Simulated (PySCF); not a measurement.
# FCI/STO-3G run of GeClF (SMILES [F][Ge][Cl])

Aim: the vertical singlet–triplet gap of GeClF at FCI/STO-3G, from 2 runs. Input form: a Python script.

The results are computed with PySCF 2.14.0.

24 further runs of the same task are left out: 10 that didn't finish, 14 set aside as unsound or not needed.

## (1) The structure to begin with

GeClF has 3 atoms, charge 0, and is taken as a singlet. As SMILES, `[F][Ge][Cl]`. The coordinates come from a PBE0-D4/def2-TZVP relaxation.

Bond lengths: F1–Ge2 1.748 Å, Ge2–Cl3 2.180 Å. Angles: F1–Ge2–Cl3 98.3°.

## (2) The energy at FCI/STO-3G

Contents of job.py:

```python
from pyscf import gto, scf, mcscf
from pyscf import fci

mol = gto.M(
    atom='''
F      0.208626     2.680954     0.389662
Ge    -1.441483     0.067274    -0.775355
Cl     1.212448    -2.870683     0.360938
''',
    max_memory=1860,
    unit='bohr',
    basis='sto-3g',
    charge=0,
    verbose=4,
)

mf = scf.RHF(mol)
mf.conv_tol = 1e-10
mf.kernel()
if not mf.converged:
    mf = mf.newton().run(mf.mo_coeff, mf.mo_occ)

cas = mcscf.CASCI(mf, mf.mo_coeff.shape[-1] - 15, (mol.nelec[0] - 15, mol.nelec[1] - 15))  # full CI above the frozen core
cas.fcisolver = fci.direct_spin0.FCI(mol)  # even spin states alone
cas.kernel()
print('<S^2> = %.4f' % cas.fcisolver.spin_square(cas.ci, cas.ncas, cas.nelecas)[0])
etot = cas.e_tot
print('E = %.10f Eh' % etot)
```

The run is started by

```console
$ OMP_NUM_THREADS=1 python job.py
```

Log:

```text
PySCF version 2.14.0

[INPUT] num. atoms = 3
[INPUT] num. electrons = 58
[INPUT] charge = 0
[INPUT] spin (= nelec alpha-beta = 2S) = 0
[INPUT] symmetry False subgroup None
[INPUT] Mole.unit = bohr
[INPUT] Symbol           X                Y                Z      unit          X                Y                Z       unit  Magmom
[INPUT]  1 F      0.110400124805   1.418699760325   0.206200250362 AA    0.208626000000   2.680954000000   0.389662000000 Bohr   0.0
[INPUT]  2 Ge    -0.762799953529   0.035599867687  -0.410300196373 AA   -1.441483000000   0.067274000000  -0.775355000000 Bohr   0.0
[INPUT]  3 Cl     0.641599851026  -1.519100023375   0.191000164155 AA    1.212448000000  -2.870683000000   0.360938000000 Bohr   0.0

nuclear repulsion = 246.377355161788
number of shells = 16
number of NR pGTOs = 96
number of NR cGTOs = 32
basis = sto-3g
ecp = {}

[... 39 lines left out ...]
converged SCF energy = -2604.41517159173
[... 1 line left out ...]
******** <class 'pyscf.mcscf.casci.CASCI'> ********
CAS (14e+14e, 17o), ncore = 15, nvir = 0
natorb = False
canonicalization = True
sorting_mo_energy = False
******** <class 'pyscf.fci.direct_spin0.FCISolver'> ********
max. cycles = 100
conv_tol = 1e-10
davidson only = False
linear dependence = 1e-14
level shift = 0.001
max iter space = 12
nroots = 1
pspace_size = 400
spin = None
Density matrix diagonal elements [1.99737435 1.9985451  1.99989543 1.99951383 1.99984923 1.99988382
 1.99867034 1.97979149 1.98927816 1.95336947 1.97567924 1.99169669
 1.99317517 1.94578192 0.08423058 0.03830748 0.05495768]
CASCI converged
CASCI E = -2604.49424653630  E(CI) = -191.112865901236  S^2 = 0.0000000
<S^2> = 0.0000
E = -2604.4942465363 Eh
```

Wall time 9.6 s (1 thread of Intel Xeon Platinum 8488C (Sapphire Rapids), shared host); peak memory 0.22 GiB.

## (3) The triplet, same level

Contents of job.py:

```python
from pyscf import gto, mcscf

mol = gto.M(
    atom='''
F      0.208626     2.680954     0.389662
Ge    -1.441483     0.067274    -0.775355
Cl     1.212448    -2.870683     0.360938
''',
    max_memory=1860,
    basis='sto-3g',
    unit='bohr',
    charge=0,
    spin=2,
    verbose=4,
)

hf = mol.ROHF()
hf.conv_tol = 1e-10
hf.kernel()
if not hf.converged:
    hf = hf.newton().run(hf.mo_coeff, hf.mo_occ)

cas = mcscf.CASCI(hf, hf.mo_coeff.shape[-1] - 15, (mol.nelec[0] - 15, mol.nelec[1] - 15))  # full CI above the frozen core
cas.fix_spin_(ss=2.0)
cas.kernel()
etot = cas.e_tot
print('E = %.10f Eh' % etot)
```

The run is started by

```console
$ OMP_NUM_THREADS=1 python job.py
```

Log:

```text
PySCF version 2.14.0

[INPUT] num. atoms = 3
[INPUT] num. electrons = 58
[INPUT] charge = 0
[INPUT] spin (= nelec alpha-beta = 2S) = 2
[INPUT] symmetry False subgroup None
[INPUT] Mole.unit = bohr
[INPUT] Symbol           X                Y                Z      unit          X                Y                Z       unit  Magmom
[INPUT]  1 F      0.110400124805   1.418699760325   0.206200250362 AA    0.208626000000   2.680954000000   0.389662000000 Bohr   0.0
[INPUT]  2 Ge    -0.762799953529   0.035599867687  -0.410300196373 AA   -1.441483000000   0.067274000000  -0.775355000000 Bohr   0.0
[INPUT]  3 Cl     0.641599851026  -1.519100023375   0.191000164155 AA    1.212448000000  -2.870683000000   0.360938000000 Bohr   0.0

nuclear repulsion = 246.377355161788
number of shells = 16
number of NR pGTOs = 96
number of NR cGTOs = 32
basis = sto-3g
ecp = {}

[... 41 lines left out ...]
converged SCF energy = -2604.33413457008
[... 1 line left out ...]
******** <class 'pyscf.mcscf.casci.CASCI'> ********
CAS (15e+13e, 17o), ncore = 15, nvir = 0
natorb = False
canonicalization = True
sorting_mo_energy = False
******** <class 'pyscf.fci.addons.SpinPenaltyFCISolver'> ********
max. cycles = 200
conv_tol = 1e-08
davidson only = True
linear dependence = 1e-12
level shift = 0.001
max iter space = 12
nroots = 1
pspace_size = 400
spin = None
Density matrix diagonal elements [1.99737202 1.99841444 1.99981805 1.99820495 1.99994135 1.99991744
 1.99895921 1.97404866 1.98905271 1.96076094 1.96862233 1.99744088
 1.99224856 1.02981842 1.01245926 0.03075203 0.05216875]
CASCI converged
CASCI E = -2604.39406629823  E(CI) = -191.028311841091  S^2 = 2.0000000
E = -2604.3940662982 Eh
```

It took 13 s on 1 thread of Intel Xeon Platinum 8488C (Sapphire Rapids), shared host; peak memory 0.19 GiB.

## (4) Outcome

Level: FCI/STO-3G, 15 core orbitals frozen.

| quantity | value |
| --- | --- |
| singlet: total energy | -2604.49425 Eh |
| singlet: dipole moment (Hartree–Fock density) | 2.80 D |
| singlet: HOMO energy (Hartree–Fock orbitals) | -7.78 eV |
| singlet: LUMO energy (Hartree–Fock orbitals) | 3.87 eV |
| singlet: HOMO–LUMO gap (Hartree–Fock orbitals) | 11.64 eV |
| singlet: correlation energy (15 core orbitals frozen) | -79.1 mEh |
| triplet: total energy | -2604.39407 Eh |
| triplet: dipole moment (Hartree–Fock density) | 3.94 D |
| triplet: correlation energy (15 core orbitals frozen) | -59.9 mEh |
| vertical energy of the triplet above the singlet | 2.726 eV |

In words: At this shape the triplet lies 2.73 eV (263 kJ/mol) above the singlet. In a minimal basis such a difference can be off by several eV, whatever the method. Mulliken charges (singlet) of the mean-field density run from -0.43 on Cl3 to +0.73 on Ge2. Mulliken charges (triplet) of the mean-field density run from -0.37 on Cl3 to +0.61 on Ge2; they depend strongly on the basis.
